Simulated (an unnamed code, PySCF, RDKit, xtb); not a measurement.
# Isomers of C9H6N2, a sample narrowed down

Which of a sample of isomers of C9H6N2 is the most stable in the gas at 298.15 K, and what are its properties? The sample is small against all isomers, and the most stable one of this formula need not be in it. One structure proposed beforehand is put among the starts (marked given), to see whether the search confirms or beats it.

The funnel: GFN2-xTB relaxations, single points with a density functional, relaxations at B3LYP-D3(BJ)/def2-SVP, harmonic vibrations (at GFN2-xTB), and a last energy at a higher level. All values are calculated.

3 further runs of the same task are left out: 3 set aside as unsound or not needed.

## Step 1: Candidates

Isomers were drawn by moving bonds and hydrogen atoms under normal valences; this is a sample, not all of them. O–O, O–halogen and N–halogen bonds and N–N–N chains are not drawn. That gives 40 candidates.

c003 C#CCC(=C)/N=C/C#CC#N; c045 C=C1C/C1=C\C1=CC(C#N)=N1; c092 C=C=Cc1ccc(C#N)nc1; c103 C=C=C(/C=C\C#CC#N)N=C; c106 C#CC#CCC(=C)/N=C\C#N; c137 C=C1C#CC/C=C(C#N)/N=C/1; c140 N#C/C=C1C#CC/C=C/N=C/1; c162 N#CC1=N\C=C=C/C=C/C=C\1; c174 C#C/C=C(C)/N=C\C#CC#N; c192 C=N/C(C#CC)=C\C#CC#N; c234 C=C=C/C(=C/C#CC#N)N=C; c244 CC1=C/C(=C\C#CC#N)N=C1; c245 C=C=C/C(=C\C#CC#N)N=C; c255 C=C1C/C1=C/C1=CC(C#N)=N1; c320 C=C=Cc1cccc(C#N)n1; c327 C=C=C/C=C/c1cc2nnc1-2; c342 C=C=C/C=C/C1=CC(C#N)=N1; c346 C#CCC(=C)/N=C\C#CC#N; c360 C#C/C=C1/C=C(C)N=C1C#N; c366 C#CC1=C(C#N)CC(=C)N=C1; c420 C#C/C=C1\C=C(C)N=C1C#N; c427 N#CC1=N/C=C=C/C=C/C=C/1; c449 C#C/C=C1/CC(=C)N=C1C#N; c511 CC#Cc1ccc(C#N)nc1; c583 CC1=C/C(=C\C#CC#N)C=N1; c586 C#CC#CCC(=C)/N=C/C#N; c594 C=C1C#CC/C=C(C#N)/N=C\1; c626 C=NCC#C/C=C/C#CC#N; c721 C=NC(=C)C#CCC#CC#N; c766 N#C/C=C1C#CC/C=C/N=C\1; c784 C#C/C=C1\CC(=C)N=C1C#N; c818 C=C=C(/C=C/C#CC#N)N=C; c821 CC1=C/C(=C/C#CC#N)C=N1; c836 C=N/C(C#CC)=C/C#CC#N; c851 C=C=CCN=C=CC#CC#N; c885 C=C=C/C=C\c1cc2nnc1-2; c906 C=NCC#C/C=C\C#CC#N; c920 C#C/C=C(C)/N=C/C#CC#N; c925 CC1=C/C(=C/C#CC#N)N=C1; c982 C=C=C/C=C\C1=CC(C#N)=N1.

Candidates are built by distance geometry, with a force field where one applies, in up to four conformers (letters a to d).

## Step 2: Search with GFN2-xTB

All 66 starts are relaxed the same way. One of them, c360a (drawn by moving bonds, embedded by distance geometry and MMFF94), in full:

Contents of start.xyz:

```xyz
17
c360a
C      2.122390    -3.638388     0.818884
C      1.977360    -2.471044     0.671117
C      1.697596    -1.087475     0.671736
C      0.806745    -0.476031    -0.096714
C      0.514945     0.909083    -0.222047
C     -0.541825     1.009690    -1.132916
C     -1.187694     2.276923    -1.546177
C     -0.258383    -1.069805    -1.023888
C     -0.442631    -2.444374    -1.341967
N     -0.984570    -0.187377    -1.588703
N     -0.661208    -3.604050    -1.614771
H      2.302867    -4.710064     0.798885
H      2.385799    -0.432944     1.282870
H      0.981362     1.687646     0.319598
H     -0.716784     3.144298    -1.111511
H     -1.049576     2.365465    -2.636659
H     -2.268561     2.276807    -1.278871
```

The run is started by

```console
$ xtb start.xyz --gfn 2 --opt
```

Log, shortened:

```text
* xtb version 6.7.1
[...]
          :  # basis functions                  50          :
[...]
          :  # electrons                        52          :
[...]
          :  Hamiltonian                  GFN2-xTB          :
[...]
          :  net charge                          0          :
          :  unpaired electrons                  0          :
[...]
   *** convergence criteria satisfied after 13 iterations ***
[...]
   *** GEOMETRY OPTIMIZATION CONVERGED AFTER 14 ITERATIONS ***
[...]
   *** convergence criteria satisfied after 3 iterations ***
[...]
         ::                     SUMMARY                     ::
         :::::::::::::::::::::::::::::::::::::::::::::::::::::
         :: total energy             -28.014610117508 Eh    ::
         :: gradient norm              0.000984701877 Eh/a0 ::
         :: HOMO-LUMO gap              1.498196800852 eV    ::
         ::.................................................::
         :: SCC energy               -28.594236233028 Eh    ::
         :: -> isotropic ES            0.018059143748 Eh    ::
         :: -> anisotropic ES          0.001985668509 Eh    ::
         :: -> anisotropic XC          0.040577288744 Eh    ::
         :: -> dispersion             -0.015168858740 Eh    ::
         :: repulsion energy           0.579626115520 Eh    ::
         :: add. restraining           0.000000000000 Eh    ::
         :: total charge              -0.000000000000 e     ::
         :::::::::::::::::::::::::::::::::::::::::::::::::::::
[...]
        26        2.0000           -0.3891870             -10.5903 (HOMO)
        27                         -0.3341293              -9.0921 (LUMO)
[...]
          | TOTAL ENERGY              -28.014610117508 Eh   |
          | GRADIENT NORM               0.000984701877 Eh/α |
          | HOMO-LUMO GAP               1.498196800852 eV   |
           -------------------------------------------------
[...]
```

## Step 3: What the search left

66 of the 66 relaxations converged; 4 ended on a minimum already found. 62 distinct structures remain, the lowest 22 here:

| label | start | SMILES after | spin | energy (kcal/mol) | note |
| --- | --- | --- | --- | --- | --- |
| c511a | drawn | CC#Cc1ccc(C#N)nc1 | singlet | 0.0 |  |
| c320a | drawn | C=C=Cc1cccc(C#N)n1 | singlet | 6.1 |  |
| c092b | drawn | C=C=Cc1ccc(C#N)nc1 | singlet | 6.4 |  |
| c092a | drawn | C=C=Cc1ccc(C#N)nc1 | singlet | 6.6 |  |
| c320b | drawn | C=C=Cc1cccc(C#N)n1 | singlet | 7.1 |  |
| c982c | drawn | C=C1C=CC=C2C=C(C#N)N12 | singlet | 16.9 | bonds changed |
| c244a | drawn | CC1=C/C(=C\C#CC#N)N=C1 | singlet | 23.9 |  |
| c925a | drawn | CC1=C/C(=C/C#CC#N)N=C1 | singlet | 25.0 |  |
| c583a | drawn | CC1=C/C(=C\C#CC#N)C=N1 | singlet | 27.5 |  |
| c821a | drawn | CC1=C/C(=C/C#CC#N)C=N1 | singlet | 27.7 |  |
| c420a | drawn | C#C/C=C1\C=C(C)N=C1C#N | singlet | 29.2 |  |
| c360a | drawn | C#C/C=C1/C=C(C)N=C1C#N | singlet | 29.4 |  |
| c366a | drawn | C#CC1=C(C#N)CC(=C)N=C1 | singlet | 31.1 |  |
| c885b | drawn | C=C1[CH-]C=CC2=C1N=[N+]=C=C2 | singlet | 31.7 | bonds changed |
| c784a | drawn | C#C/C=C1\CC(=C)N=C1C#N | singlet | 32.7 |  |
| c449a | drawn | C#C/C=C1/CC(=C)N=C1C#N | singlet | 33.6 |  |
| c836a | drawn | C=N/C(C#CC)=C/C#CC#N | singlet | 62.1 |  |
| c192a | given | C=N/C(C#CC)=C\C#CC#N | singlet | 63.1 |  |
| c174a | drawn | C#C/C=C(C)/N=C\C#CC#N | singlet | 65.8 |  |
| c920a | drawn | C#C/C=C(C)/N=C/C#CC#N | singlet | 65.8 |  |
| c234a | drawn | C=C=C/C(=C/C#CC#N)N=C | singlet | 67.6 |  |
| c245a | drawn | C=C=C/C(=C\C#CC#N)N=C | singlet | 67.7 |  |

## Step 4: Single points on the low minima

A choice of the minima (the low ones first, few conformers of a pattern, up to a cap) and the lowest that fell apart get a single point at r2SCAN-D4/def2-SVP on the tight-binding geometry, and one at HF/STO-3G for comparison. The lowest singlets are also tried as triplets at the same geometry (label ending in t). The first, c511a:

Contents of input.yaml:

```yaml
basis:
  gaussian:
    orbitals: def2-SVP
crystal:
  periodic: [false, false, false]
  atoms:
    - {symbol: C, position_ang: [2.816201, -0.015426, 2.570962]}
    - {symbol: C, position_ang: [1.901301, -0.169889, 1.467425]}
    - {symbol: C, position_ang: [1.136252, -0.298962, 0.546864]}
    - {symbol: C, position_ang: [0.237910, -0.449782, -0.529713]}
    - {symbol: C, position_ang: [0.155136, 0.501236, -1.550419]}
    - {symbol: C, position_ang: [-0.743860, 0.302608, -2.579222]}
    - {symbol: C, position_ang: [-1.537132, -0.848501, -2.553543]}
    - {symbol: C, position_ang: [-2.471957, -1.073987, -3.598651]}
    - {symbol: C, position_ang: [-0.607374, -1.566822, -0.609556]}
    - {symbol: N, position_ang: [-3.212399, -1.214916, -4.461655]}
    - {symbol: "N", position_ang: [-1.463504, -1.760295, -1.583898]}
    - {symbol: H, position_ang: [3.841746, -0.000965, 2.202031]}
    - {symbol: H, position_ang: [2.616174, 0.922660, 3.088861]}
    - {symbol: H, position_ang: [2.702394, -0.840984, 3.272891]}
    - {symbol: H, position_ang: [0.788403, 1.376285, -1.527473]}
    - {symbol: H, position_ang: [-0.840593, 1.011563, -3.387404]}
    - {symbol: H, position_ang: [-0.580444, -2.331496, 0.155563]}
scf:
  lower_state_search: "off"
hamiltonian:
  xc: {name: r2SCAN}
  dispersion: d4
```

The run is started by

```console
$ dft run input.yaml --threads 8 --pin off --max-ram 13920MiB --events-out events.jsonl --progress --plain --runs-dir runs
```

Log, shortened:

```text
Warning: RAYON_NUM_THREADS=8 ignored (pool sized by the plan → 8); use --threads N
Functional definition: r2SCAN
  name "r2SCAN"
[...]
2114 factors; their error is unknown
[...]
mean field -12391.72027891 eV, -455.3873208404 hartree, gradient 8.3e-6 eV, S^2 0.000000; 0 other end points of the search recorded, 0 dependent functions left out
reference -12391.72029054 eV, -455.3873212677 hartree; 37, 37 occupied and 147, 147 virtual orbitals, 2114 factors
Total energy: -12391.85289558 eV, -455.3921944131 hartree
Checks for a lower state left out: stability, starts, cluster_reference, orbital_swaps, neighbouring_geometries, increment
```

It took 1.8 s on 8 threads of Arm Neoverse V1, shared host; peak memory 0.28 GiB.

Relative energies in kcal/mol, each column from its lowest structure that stays in one piece:

| label | SMILES | spin | GFN2-xTB | HF/STO-3G | r2SCAN-D4/def2-SVP |
| --- | --- | --- | --- | --- | --- |
| c320a | C=C=Cc1cccc(C#N)n1 | singlet | 6.1 | 16.6 | 0.0 |
| c511a | CC#Cc1ccc(C#N)nc1 | singlet | 0.0 | 0.0 | 1.1 |
| c320b | C=C=Cc1cccc(C#N)n1 | singlet | 7.1 | 16.9 | 1.1 |
| c092b | C=C=Cc1ccc(C#N)nc1 | singlet | 6.4 | 17.1 | 1.2 |
| c092a | C=C=Cc1ccc(C#N)nc1 | singlet | 6.6 | 17.2 | 1.6 |
| c244a | CC1=C/C(=C\C#CC#N)N=C1 | singlet | 23.9 | 35.6 | 25.0 |
| c925a | CC1=C/C(=C/C#CC#N)N=C1 | singlet | 25.0 | 35.9 | 25.8 |
| c583a | CC1=C/C(=C\C#CC#N)C=N1 | singlet | 27.5 | 37.7 | 28.3 |
| c821a | CC1=C/C(=C/C#CC#N)C=N1 | singlet | 27.7 | 37.8 | 28.7 |
| c982c | C=C1C=CC=C2C=C(C#N)N12 | singlet | 16.9 | 50.6 | 30.6 |
| c420a | C#C/C=C1\C=C(C)N=C1C#N | singlet | 29.2 | 40.6 | 31.3 |
| c360a | C#C/C=C1/C=C(C)N=C1C#N | singlet | 29.4 | 41.6 | 32.9 |
| c511at | CC#Cc1ccc(C#N)nc1 | triplet | – | – | 71.3 |
| c320at | C=C=Cc1cccc(C#N)n1 | triplet | – | – | 71.9 |

## Step 5: Relaxing the best candidates

5 candidates are relaxed at B3LYP-D3(BJ)/def2-SVP (chosen among the lowest in one piece). The first, c320a:

Contents of input.yaml:

```yaml
basis:
  gaussian:
    orbitals: def2-SVP
crystal:
  periodic: [false, false, false]
  atoms:
    - {symbol: C, position_ang: [3.366094, -1.389489, 2.592660]}
    - {symbol: C, position_ang: [2.174210, -0.895695, 2.639322]}
    - {symbol: C, position_ang: [0.968567, -0.397385, 2.686257]}
    - {symbol: C, position_ang: [0.178832, -0.032572, 1.518545]}
    - {symbol: C, position_ang: [0.658011, -0.191618, 0.209837]}
    - {symbol: C, position_ang: [-0.150628, 0.175524, -0.847247]}
    - {symbol: C, position_ang: [-1.412261, 0.691771, -0.586556]}
    - {symbol: C, position_ang: [-1.798174, 0.813526, 0.748769]}
    - {symbol: C, position_ang: [-3.084318, 1.337548, 1.058359]}
    - {symbol: "N", position_ang: [-4.125963, 1.765147, 1.267499]}
    - {symbol: N, position_ang: [-1.026599, 0.461011, 1.770772]}
    - {symbol: H, position_ang: [3.541593, -2.452756, 2.552644]}
    - {symbol: H, position_ang: [4.242571, -0.760855, 2.603331]}
    - {symbol: H, position_ang: [0.483584, -0.225414, 3.637666]}
    - {symbol: H, position_ang: [1.645344, -0.596419, 0.050568]}
    - {symbol: H, position_ang: [0.191124, 0.064414, -1.866168]}
    - {symbol: H, position_ang: [-2.078917, 0.991574, -1.380087]}
relax:
  f_tol: 0.006
scf:
  lower_state_search: off
hamiltonian:
  xc: {name: B3LYP}
  dispersion: d3bj
```

The run is started by

```console
$ dft run input.yaml --threads 8 --pin off --max-ram 13920MiB --events-out events.jsonl --progress --plain --runs-dir runs
```

Log, shortened:

```text
Warning: RAYON_NUM_THREADS=8 ignored (pool sized by the plan → 8); use --threads N
[...]
Functional definition: B3LYP
  name "B3LYP"
[...]
2151 factors; integrals over basis functions are off by at most 3.5e-4 eV
[...]
mean field -12399.11874353 eV, -455.6592094001 hartree, gradient 2.8e-6 eV, S^2 0.000000; 0 other end points of the search recorded, 0 dependent functions left out
[...]
Atom 13 at     0.485839    -0.223231     3.655404 Å, force     0.000574    -0.000800     0.000269 eV/Å
Atom 14 at     1.654575    -0.599504     0.029555 Å, force     0.000073    -0.000283    -0.000239 eV/Å
Atom 15 at     0.190114     0.066398    -1.896967 Å, force    -0.000108     0.000162     0.000383 eV/Å
Atom 16 at    -2.103561     1.003731    -1.404054 Å, force     0.000267    -0.000265    -0.000340 eV/Å
Dipole moment:     1.054077    -0.422502    -0.503863 e Å
Checks for a lower state left out: stability, starts, cluster_reference, orbital_swaps, neighbouring_geometries, increment
```

It took 23 s on 8 threads of Arm Neoverse V1, shared host; peak memory 0.63 GiB.

Energy change by step (eV): 0.0000, -0.0717, 0.0595, -0.0675, -0.0766, -0.0827, -0.0845, -0.0846, -0.0846, -0.0846.

After the run. Some bond lengths: C1–C2 1.307 Å, C2–C3 1.317 Å, C3–C4 1.474 Å, C4–C5 1.411 Å, C5–C6 1.389 Å, C6–C7 1.397 Å, C7–C8 1.402 Å, C8–C9 1.446 Å, C9–N10 1.160 Å, C4–N11 1.338 Å, C8–N11 1.338 Å, C1–H12 1.097 Å, C1–H13 1.097 Å, C3–H14 1.095 Å, C5–H15 1.091 Å, C6–H16 1.092 Å. Some angles: C1–C2–C3 179.7°, C2–C3–C4 125.2°, C3–C4–C5 122.4°, C3–C4–N11 115.8°, C5–C4–N11 121.9°, C4–C5–C6 119.1°, C5–C6–C7 119.2°, C6–C7–C8 117.6°, C7–C8–C9 119.5°, C7–C8–N11 123.7°.

## Step 6: The relaxed candidates

| label | spin | r2SCAN-D4/def2-SVP (kcal/mol) | B3LYP-D3(BJ)/def2-SVP, relaxed (kcal/mol) | time |
| --- | --- | --- | --- | --- |
| c320a | singlet | 0.0 | 0.0 | 23 s |
| c511a | singlet | 1.1 | 0.9 | 15 s |
| c092b | singlet | 1.2 | 1.1 | 23 s |
| c320b | singlet | 1.1 | 1.2 | 23 s |
| c092a | singlet | 1.6 | 1.4 | 23 s |

c320a: Some bond lengths: C1–C2 1.307 Å, C2–C3 1.317 Å, C3–C4 1.474 Å, C4–C5 1.411 Å, C5–C6 1.389 Å, C6–C7 1.397 Å, C7–C8 1.402 Å, C8–C9 1.446 Å, C9–N10 1.160 Å, C4–N11 1.338 Å, C8–N11 1.338 Å, C1–H12 1.097 Å, C1–H13 1.097 Å, C3–H14 1.095 Å, C5–H15 1.091 Å, C6–H16 1.092 Å. Some angles: C1–C2–C3 179.7°, C2–C3–C4 125.2°, C3–C4–C5 122.4°, C3–C4–N11 115.8°, C5–C4–N11 121.9°, C4–C5–C6 119.1°, C5–C6–C7 119.2°, C6–C7–C8 117.6°, C7–C8–C9 119.5°, C7–C8–N11 123.7°.

c511a: Some bond lengths: C1–C2 1.456 Å, C2–C3 1.215 Å, C3–C4 1.425 Å, C4–C5 1.407 Å, C5–C6 1.390 Å, C6–C7 1.405 Å, C7–C8 1.444 Å, C4–C9 1.416 Å, C8–N10 1.160 Å, C7–N11 1.341 Å, C9–N11 1.325 Å, C1–H12 1.103 Å, C1–H13 1.103 Å, C1–H14 1.102 Å, C5–H15 1.091 Å, C6–H16 1.091 Å. Some angles: C1–C2–C3 179.9°, C2–C3–C4 179.6°, C3–C4–C5 122.0°, C3–C4–C9 120.8°, C5–C4–C9 117.2°, C4–C5–C6 119.3°, C5–C6–C7 118.4°, C6–C7–C8 119.7°, C6–C7–N11 123.1°, C8–C7–N11 117.1°.

c092b: Some bond lengths: C1–C2 1.306 Å, C2–C3 1.318 Å, C3–C4 1.469 Å, C4–C5 1.405 Å, C5–C6 1.389 Å, C6–C7 1.407 Å, C7–C8 1.444 Å, C4–C9 1.410 Å, C8–N10 1.160 Å, C7–N11 1.339 Å, C9–N11 1.327 Å, C1–H12 1.097 Å, C1–H13 1.097 Å, C3–H14 1.097 Å, C5–H15 1.092 Å, C6–H16 1.091 Å. Some angles: C1–C2–C3 179.5°, C2–C3–C4 125.2°, C3–C4–C5 123.3°, C3–C4–C9 119.7°, C5–C4–C9 117.0°, C4–C5–C6 119.4°, C5–C6–C7 118.4°, C6–C7–C8 119.8°, C6–C7–N11 123.0°, C8–C7–N11 117.2°.

c320b: Some bond lengths: C1–C2 1.304 Å, C2–C3 1.318 Å, C3–C4 1.473 Å, C4–C5 1.410 Å, C5–C6 1.392 Å, C6–C7 1.395 Å, C7–C8 1.405 Å, C8–C9 1.447 Å, C9–N10 1.160 Å, C4–N11 1.340 Å, C8–N11 1.334 Å, C1–H12 1.096 Å, C1–H13 1.096 Å, C3–H14 1.096 Å, C5–H15 1.092 Å, C6–H16 1.092 Å. Some angles: C1–C2–C3 179.6°, C2–C3–C4 124.3°, C3–C4–C5 120.0°, C3–C4–N11 118.4°, C5–C4–N11 121.7°, C4–C5–C6 119.3°, C5–C6–C7 119.1°, C6–C7–C8 117.4°, C7–C8–C9 119.4°, C7–C8–N11 123.9°.

## Step 7: Vibrations and thermal terms

The lowest few in one piece go on as finalists (c092a drops out). In this search the thermal terms come from GFN2-xTB at its own nearest minimum. The first, c320a:

Contents of start.xyz:

```xyz
17
c320a
C      3.402895    -1.406248     2.618157
C      2.196687    -0.905417     2.659065
C      0.980834    -0.400551     2.694433
C      0.178262    -0.031631     1.513929
C      0.656550    -0.190338     0.195938
C     -0.157192     0.179520    -0.867639
C     -1.427494     0.698909    -0.604495
C     -1.813910     0.818839     0.738097
C     -3.119928     1.351298     1.059232
N     -4.172462     1.781300     1.287485
N     -1.037909     0.465592     1.769418
H      3.570266    -2.489191     2.578340
H      4.289502    -0.761164     2.630273
H      0.485839    -0.223231     3.655404
H      1.654575    -0.599504     0.029555
H      0.190114     0.066398    -1.896967
H     -2.103561     1.003731    -1.404054
```

The run is started by

```console
$ xtb start.xyz --gfn 2 --ohess tight
```

Log, shortened:

```text
[...]
         ::                     SUMMARY                     ::
         :::::::::::::::::::::::::::::::::::::::::::::::::::::
         :: total energy             -28.051689083226 Eh    ::
         :: gradient norm              0.000216872755 Eh/a0 ::
         :: HOMO-LUMO gap              2.683979736958 eV    ::
         ::.................................................::
         :: SCC energy               -28.621492511731 Eh    ::
         :: -> isotropic ES            0.016116695912 Eh    ::
         :: -> anisotropic ES          0.001675349641 Eh    ::
         :: -> anisotropic XC          0.038857131924 Eh    ::
         :: -> dispersion             -0.014772178945 Eh    ::
         :: repulsion energy           0.569803428506 Eh    ::
         :: add. restraining           0.000000000000 Eh    ::
         :: total charge               0.000000000000 e     ::
         :::::::::::::::::::::::::::::::::::::::::::::::::::::
[...]
          | TOTAL ENERGY              -28.051689083221 Eh   |
          | TOTAL ENTHALPY            -27.921208438743 Eh   |
          | TOTAL FREE ENERGY         -27.967585842749 Eh   |
          | GRADIENT NORM               0.000216958995 Eh/α |
[...]
```

## Step 8: Thermal terms of the finalists

As xtb prints them, at 298.15 K, with its own treatment of low modes:

| label | SMILES | spin | lowest mode (cm⁻¹) | zero-point (kcal/mol) | G − E (kcal/mol) |
| --- | --- | --- | --- | --- | --- |
| c320a | C=C=Cc1cccc(C#N)n1 | singlet | 48 | 75.1 | 52.8 |
| c511a | CC#Cc1ccc(C#N)nc1 | singlet | 9 | 75.5 | 52.4 |
| c092b | C=C=Cc1ccc(C#N)nc1 | singlet | 46 | 75.1 | 52.8 |
| c320b | C=C=Cc1cccc(C#N)n1 | singlet | 53 | 75.0 | 52.6 |

## Step 9: The final energy

Single points at PBE0-D4/def2-TZVP on the refined geometries decide the order.

c320a, PBE0-D4/def2-TZVP:

Contents of input.yaml:

```yaml
crystal:
  periodic: [false, false, false]
  atoms:
    - symbol: C
      position_ang: [3.402895, -1.406248, 2.618157]
    - symbol: C
      position_ang: [2.196687, -0.905417, 2.659065]
    - symbol: C
      position_ang: [0.980834, -0.400551, 2.694433]
    - symbol: C
      position_ang: [0.178262, -0.031631, 1.513929]
    - symbol: C
      position_ang: [0.656550, -0.190338, 0.195938]
    - symbol: C
      position_ang: [-0.157192, 0.179520, -0.867639]
    - symbol: C
      position_ang: [-1.427494, 0.698909, -0.604495]
    - symbol: C
      position_ang: [-1.813910, 0.818839, 0.738097]
    - symbol: C
      position_ang: [-3.119928, 1.351298, 1.059232]
    - symbol: "N"
      position_ang: [-4.172462, 1.781300, 1.287485]
    - symbol: N
      position_ang: [-1.037909, 0.465592, 1.769418]
    - symbol: H
      position_ang: [3.570266, -2.489191, 2.578340]
    - symbol: H
      position_ang: [4.289502, -0.761164, 2.630273]
    - symbol: H
      position_ang: [0.485839, -0.223231, 3.655404]
    - symbol: H
      position_ang: [1.654575, -0.599504, 0.029555]
    - symbol: H
      position_ang: [0.190114, 0.066398, -1.896967]
    - symbol: H
      position_ang: [-2.103561, 1.003731, -1.404054]
basis:
  gaussian: {orbitals: def2-TZVP}
hamiltonian: {xc: pbe0, dispersion: d4}
```

The run is started by

```console
$ dft run input.yaml --threads 8 --pin off --max-ram 13920MiB --events-out events.jsonl --progress --plain --runs-dir runs
```

Log, shortened:

```text
Warning: RAYON_NUM_THREADS=8 ignored (pool sized by the plan → 8); use --threads N
Functional definition: PBE0
  name "PBE0"
[...]
2194 factors; their error is unknown
[...]
mean field -12397.84017192 eV, -455.6122227601 hartree, gradient 6.3e-5 eV, S^2 0.000000; 0 other end points of the search recorded, 0 dependent functions left out
reference -12397.84021020 eV, -455.6122241670 hartree; 37, 37 occupied and 340, 340 virtual orbitals, 2194 factors
Total energy: -12398.27686063 eV, -455.6282707744 hartree
```

It took 4.8 s on 8 threads of Arm Neoverse V1, shared host; peak memory 1.2 GiB.

[end of part 1 of 2]
